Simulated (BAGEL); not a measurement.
# GaBNH4F (SMILES B[NH][GaH][F]): HF/6-31G(d) (density fitting with qzvpp-jkfit, spherical functions)

Aim: the vertical singlet–triplet gap of GaBNH4F at HF/6-31G* (density fitting with qzvpp-jkfit, spherical functions), from 2 runs. 

The calculation is run with BAGEL 1.2.2.

5 further runs of the same task are left out: 5 that didn't finish.

## 1. The structure to begin with

GaBNH4F has 8 atoms, charge 0, and is taken as a singlet. SMILES: `B[NH][GaH][F]`. The shape comes from GFN2-xTB, which is rough for such elements, and wasn't checked as a minimum. This is one conformer, not always the lowest.

Bond lengths: B1–N2 1.399 Å, N2–Ga3 1.864 Å, Ga3–F4 1.745 Å, B1–H5 1.173 Å, B1–H6 1.172 Å, N2–H7 1.018 Å, Ga3–H8 1.530 Å. Angles: B1–N2–Ga3 130.3°, N2–Ga3–F4 112.9°, B1–N2–H7 117.1°, Ga3–N2–H7 112.6°, N2–B1–H5 118.3°, N2–B1–H6 119.7°, N2–Ga3–H8 129.7°, F4–Ga3–H8 117.5°, H5–B1–H6 122.0°.

## 2. A single-point energy at HF/6-31G(d) (density fitting with qzvpp-jkfit, spherical functions)

hf.json

```json
{ "bagel" : [

{
  "title" : "molecule",
  "basis" : "6-31gs.json",
  "df_basis" : "qzvpp-jkfit",
  "angstrom" : true,
  "geometry" : [
    { "atom" : "B", "xyz" : [       0.506800,       1.389180,      -0.343780 ] },
    { "atom" : "N", "xyz" : [       0.140200,       0.289630,       0.439490 ] },
    { "atom" : "Ga", "xyz" : [      -0.528370,      -1.377150,      -0.059390 ] },
    { "atom" : "F", "xyz" : [      -0.833780,      -2.420840,       1.304860 ] },
    { "atom" : "H", "xyz" : [       0.397610,       1.303040,      -1.508520 ] },
    { "atom" : "H", "xyz" : [       0.909720,       2.361340,       0.171870 ] },
    { "atom" : "H", "xyz" : [       0.241200,       0.384070,       1.448530 ] },
    { "atom" : "H", "xyz" : [      -0.833390,      -1.929270,      -1.453050 ] }
  ]
},

{
  "title" : "hf",
  "charge" : 0
},

{
  "title" : "print",
  "file" : "orbitals.molden",
  "orbitals" : true
}

]}
```

The basis set 6-31G* is read from a file made from the Basis Set Exchange's data (not shown).

On the command line:

```console
$ BAGEL_NUM_THREADS=1 BAGEL hf.json > hf.out
```

Output:

```text
* using 1 threads per process

  ===============================================================
  ===============================================================

  *** Geometry ***

  { "atom" : "B", "xyz" : [      0.957713,      2.625170,     -0.649650 ] },
  { "atom" : "N", "xyz" : [      0.264940,      0.547321,      0.830516 ] },
  { "atom" : "Ga", "xyz" : [     -0.998475,     -2.602436,     -0.112231 ] },
  { "atom" : "F", "xyz" : [     -1.575616,     -4.574725,      2.465828 ] },
  { "atom" : "H", "xyz" : [      0.751374,      2.462389,     -2.850690 ] },
  { "atom" : "H", "xyz" : [      1.719122,      4.462286,      0.324787 ] },
  { "atom" : "H", "xyz" : [      0.455802,      0.725787,      2.737325 ] },
  { "atom" : "H", "xyz" : [     -1.574879,     -3.645792,     -2.745867 ] },

  Number of auxiliary basis functions:      567

  Since a DF basis is specified, we compute 2- and 3-index integrals:
    o Being stored without compression. Storage requirement is 0.031 GB

  Number of basis functions:       82
  Number of electrons      :       56

    * METHOD: MOLECULE                             0.86

  *** RHF ***

  === Nuclear Repulsion ===
   251.2434608079

      * DIIS with orbital gradients will be used.

  === RHF iteration (6-31gs.json) ===
      0      -2103.65483643          0.02400501           0.17
      1      -2103.82958707          0.01632556           0.18
      2      -2103.94547252          0.00149526           0.15
      3      -2103.94702765          0.00048899           0.13
      4      -2103.94712724          0.00012417           0.15
      5      -2103.94713581          0.00003129           0.24
      6      -2103.94713670          0.00001067           0.24
      7      -2103.94713686          0.00000209           0.20
      8      -2103.94713687          0.00000088           0.14
      9      -2103.94713687          0.00000037           0.15
     10      -2103.94713687          0.00000008           0.17
     11      -2103.94713687          0.00000004           0.17
     12      -2103.94713687          0.00000001           0.15
    * SCF iteration converged.

    * Permanent dipole moment:
           (   -0.038261,    -0.158057,     0.304508) a.u.

    * METHOD: HF                                   2.90

    * METHOD: PRINT                                0.01

  ===============================================================
```

It took 4.5 s on 1 thread of Intel Xeon at 2.50GHz (Skylake/Cascade Lake), shared host.

## 3. The triplet at the same level

hf.json, as its differences from that of step 2:

```diff
@@ -20,4 +20,4 @@
 {
-  "title" : "hf",
-  "charge" : 0
+  "title" : "uhf",
+  "nopen" : 2
 },
```

The basis set 6-31G* is read from a file made from the Basis Set Exchange's data (not shown).

On the command line:

```console
$ BAGEL_NUM_THREADS=1 BAGEL hf.json > hf.out
```

Output:

```text
* using 1 threads per process

  ===============================================================
  ===============================================================

  *** Geometry ***

  { "atom" : "B", "xyz" : [      0.957713,      2.625170,     -0.649650 ] },
  { "atom" : "N", "xyz" : [      0.264940,      0.547321,      0.830516 ] },
  { "atom" : "Ga", "xyz" : [     -0.998475,     -2.602436,     -0.112231 ] },
  { "atom" : "F", "xyz" : [     -1.575616,     -4.574725,      2.465828 ] },
  { "atom" : "H", "xyz" : [      0.751374,      2.462389,     -2.850690 ] },
  { "atom" : "H", "xyz" : [      1.719122,      4.462286,      0.324787 ] },
  { "atom" : "H", "xyz" : [      0.455802,      0.725787,      2.737325 ] },
  { "atom" : "H", "xyz" : [     -1.574879,     -3.645792,     -2.745867 ] },

  Number of auxiliary basis functions:      567

  Since a DF basis is specified, we compute 2- and 3-index integrals:
    o Being stored without compression. Storage requirement is 0.031 GB

  Number of basis functions:       82
  Number of electrons      :       56

    * METHOD: MOLECULE                             1.04

  *** Open-shell HF ***

  === Nuclear Repulsion ===
   251.2434608079

      * DIIS with orbital gradients will be used.

  === UHF iteration (6-31gs.json) ===
      0      -2103.29537978          0.05033431           0.48
      1      -2103.50767752          0.03746884           0.46
      2      -2103.60540392          0.02618908           0.49
      3      -2103.68059869          0.00250862           0.51
      4      -2103.68416082          0.00173195           0.55
      5      -2103.68644233          0.00111171           0.46
      6      -2103.68802019          0.00069106           0.45
      7      -2103.68860235          0.00036119           0.43
      8      -2103.68875115          0.00013595           0.44
      9      -2103.68876834          0.00010063           0.43
     10      -2103.68877601          0.00008710           0.41
     11      -2103.68878385          0.00007391           0.45
     12      -2103.68879283          0.00006331           0.43
     13      -2103.68880523          0.00004157           0.42
     14      -2103.68881015          0.00002134           0.43
     15      -2103.68881127          0.00001040           0.41
     16      -2103.68881149          0.00000635           0.40
     17      -2103.68881163          0.00000463           0.44
     18      -2103.68881172          0.00000279           0.43
     19      -2103.68881174          0.00000188           0.42
     20      -2103.68881175          0.00000170           0.38
     21      -2103.68881175          0.00000152           0.49
     22      -2103.68881175          0.00000136           0.51
     23      -2103.68881176          0.00000096           0.43
     24      -2103.68881176          0.00000062           0.41
     25      -2103.68881176          0.00000030           0.38
     26      -2103.68881176          0.00000014           0.47
     27      -2103.68881176          0.00000009           0.39
     28      -2103.68881176          0.00000005           0.42
     29      -2103.68881176          0.00000003           0.42
     30      -2103.68881176          0.00000003           0.45
     31      -2103.68881176          0.00000002           0.46
     32      -2103.68881176          0.00000002           0.52
     33      -2103.68881176          0.00000002           0.46
     34      -2103.68881176          0.00000001           0.63
     35      -2103.68881176          0.00000001           0.60
    * SCF iteration converged.

    * S^2 (UHF) is 2.0166

    * Permanent dipole moment:
           (   -0.283130,    -0.821202,     0.408732) a.u.

    * METHOD: UHF                                 17.17

    * METHOD: PRINT                                0.02

  ===============================================================
```

Wall time 19 s (1 thread of Intel Xeon at 2.50GHz (Skylake/Cascade Lake), shared host).

## 4. Outcome

At HF/6-31G* (density fitting with qzvpp-jkfit, spherical functions):

| quantity | value |
| --- | --- |
| singlet: total energy | -2103.94714 Eh |
| singlet: dipole moment | 0.88 D |
| singlet: HOMO energy | -11.97 eV |
| singlet: LUMO energy | 1.67 eV |
| singlet: HOMO–LUMO gap | 13.64 eV |
| triplet: total energy | -2103.68881 Eh |
| triplet: dipole moment | 2.44 D |
| triplet: ⟨S²⟩ | 2.017 |
| vertical energy of the triplet above the singlet | 7.029 eV |

What this shows: At this shape the triplet lies 7.03 eV (162 kcal/mol) above the singlet.
